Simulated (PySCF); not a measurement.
**GeH2Cl (SMILES [Cl][GeH2]) at UBP86/aug-cc-pVDZ**

What is the vertical ionisation energy of GeH2Cl at UBP86/aug-cc-pVDZ? The job is set up through a Python script.

The calculation is run with PySCF 2.14.0.

## 1. The structure to begin with

GeH2Cl: 4 atoms, total charge 0, spin state doublet. As SMILES, `[Cl][GeH2]`. The coordinates come from a PBE0-D4/def2-TZVP relaxation.

Bond lengths: Cl1–Ge2 2.156 Å, Ge2–H3 1.546 Å, Ge2–H4 1.546 Å. Angles: Cl1–Ge2–H3 106.8°, Cl1–Ge2–H4 106.8°, H3–Ge2–H4 112.3°.

## 2. A single-point energy at UBP86/aug-cc-pVDZ

The input, job.py:

```python
# [Cl][GeH2]
from pyscf import gto, dft

mol = gto.M(
    atom='Cl -1.562900 0.305200 0.993500; Ge 0.106700 -0.451100 -0.141600; H 0.072700 0.259600 -1.514200; H 1.383400 -0.113700 0.662300',
    max_memory=1860,
    verbose=4,
    spin=1,
    basis='aug-cc-pvdz',
)

ks = dft.UKS(mol)
ks.xc = 'bp86'
ks.grids.level = 3
ks.conv_tol = 1e-10
ks.kernel()
if not ks.converged:
    ks = ks.newton().run(ks.mo_coeff, ks.mo_occ)

energy = ks.e_tot
print(f'total energy: {energy:.8f} hartree')
```

Started as:

```bash
OMP_NUM_THREADS=1 python job.py
```

Output:

```text
PySCF version 2.14.0

[INPUT] num. atoms = 4
[INPUT] num. electrons = 51
[INPUT] charge = 0
[INPUT] spin (= nelec alpha-beta = 2S) = 1
[INPUT] symmetry False subgroup None
[INPUT] Mole.unit = angstrom
[INPUT] Symbol           X                Y                Z      unit          X                Y                Z       unit  Magmom
[INPUT]  1 Cl    -1.562900000000   0.305200000000   0.993500000000 AA   -2.953452960083   0.576744413217   1.877442904755 Bohr   0.0
[INPUT]  2 Ge     0.106700000000  -0.451100000000  -0.141600000000 AA    0.201633777491  -0.852455454791  -0.267585219238 Bohr   0.0
[INPUT]  3 H      0.072700000000   0.259600000000  -1.514200000000 AA    0.137383089256   0.490572901937  -2.861423297816 Bohr   0.0
[INPUT]  4 H      1.383400000000  -0.113700000000   0.662300000000 AA    2.614247120723  -0.214861860363   1.251565612299 Bohr   0.0

nuclear repulsion = 161.647276340246
number of shells = 27
number of NR pGTOs = 158
number of NR cGTOs = 81
basis = aug-cc-pvdz
ecp = {}

[... 35 lines left out ...]
WARN: HOMO -0.187438155749608 >= LUMO -0.187438155749609
[... 46 lines left out ...]
converged SCF energy = -2538.68314248125  <S^2> = 0.75129848  2S+1 = 2.0012981
total energy: -2538.68314248 hartree
```

Run time: 8.7 s. Hardware: 1 thread of Arm Neoverse V1, shared host; peak memory 0.34 GiB.

## 3. The singlet cation, same level

The input, start.xyz:

```xyz
4
ClGeH2
Cl    -1.562900     0.305200     0.993500
Ge     0.106700    -0.451100    -0.141600
H      0.072700     0.259600    -1.514200
H      1.383400    -0.113700     0.662300
```

The input, run.py:

```python
from pyscf import gto, dft

mol = gto.Mole()
mol.atom = 'start.xyz'
mol.verbose = 3
mol.spin = 0
mol.basis = 'aug-cc-pvdz'
mol.charge = 1
mol.max_memory = 1860
mol.build()

myscf = dft.RKS(mol, xc='bp86')
myscf.grids.level = 3
myscf.conv_tol = 1e-10
myscf.kernel()
if not myscf.converged:
    myscf = myscf.newton().run(myscf.mo_coeff, myscf.mo_occ)

e_tot = myscf.e_tot
print('E = %.10f Eh' % e_tot)
```

Started as:

```bash
OMP_NUM_THREADS=1 python run.py
```

Output:

```text
converged SCF energy = -2538.35599675142
E = -2538.3559967514 Eh
```

Wall time 5.7 s (1 thread of Arm Neoverse V1, shared host); peak memory 0.34 GiB.

## 4. What came out

Level: UBP86/aug-cc-pVDZ.

| quantity | value |
| --- | --- |
| doublet GeH2Cl: total energy | -2538.68314 Eh |
| doublet GeH2Cl: dipole moment | 1.65 D |
| doublet GeH2Cl: HOMO energy (highest over α and β) | -5.64 eV |
| doublet GeH2Cl: LUMO energy (lowest over α and β) | -4.41 eV |
| doublet GeH2Cl: ⟨S²⟩ | 0.751 |
| singlet cation: total energy | -2538.35600 Eh |
| singlet cation: HOMO energy | -14.00 eV |
| singlet cation: LUMO energy | -12.11 eV |
| singlet cation: HOMO–LUMO gap | 1.89 eV |
| vertical ionisation energy (to the singlet cation) | 8.902 eV |

In words: The vertical ionisation energy comes to 8.90 eV (205 kcal/mol). Only the singlet of the ionised species was computed; a triplet could lie lower. Mulliken charges (doublet GeH2Cl) run from -0.32 on Cl1 to +0.19 on H4; in a basis this large or diffuse they mean little. Mulliken charges (singlet cation) run from -0.04 on Cl1 to +0.56 on Ge2; in a basis this large or diffuse they mean little.
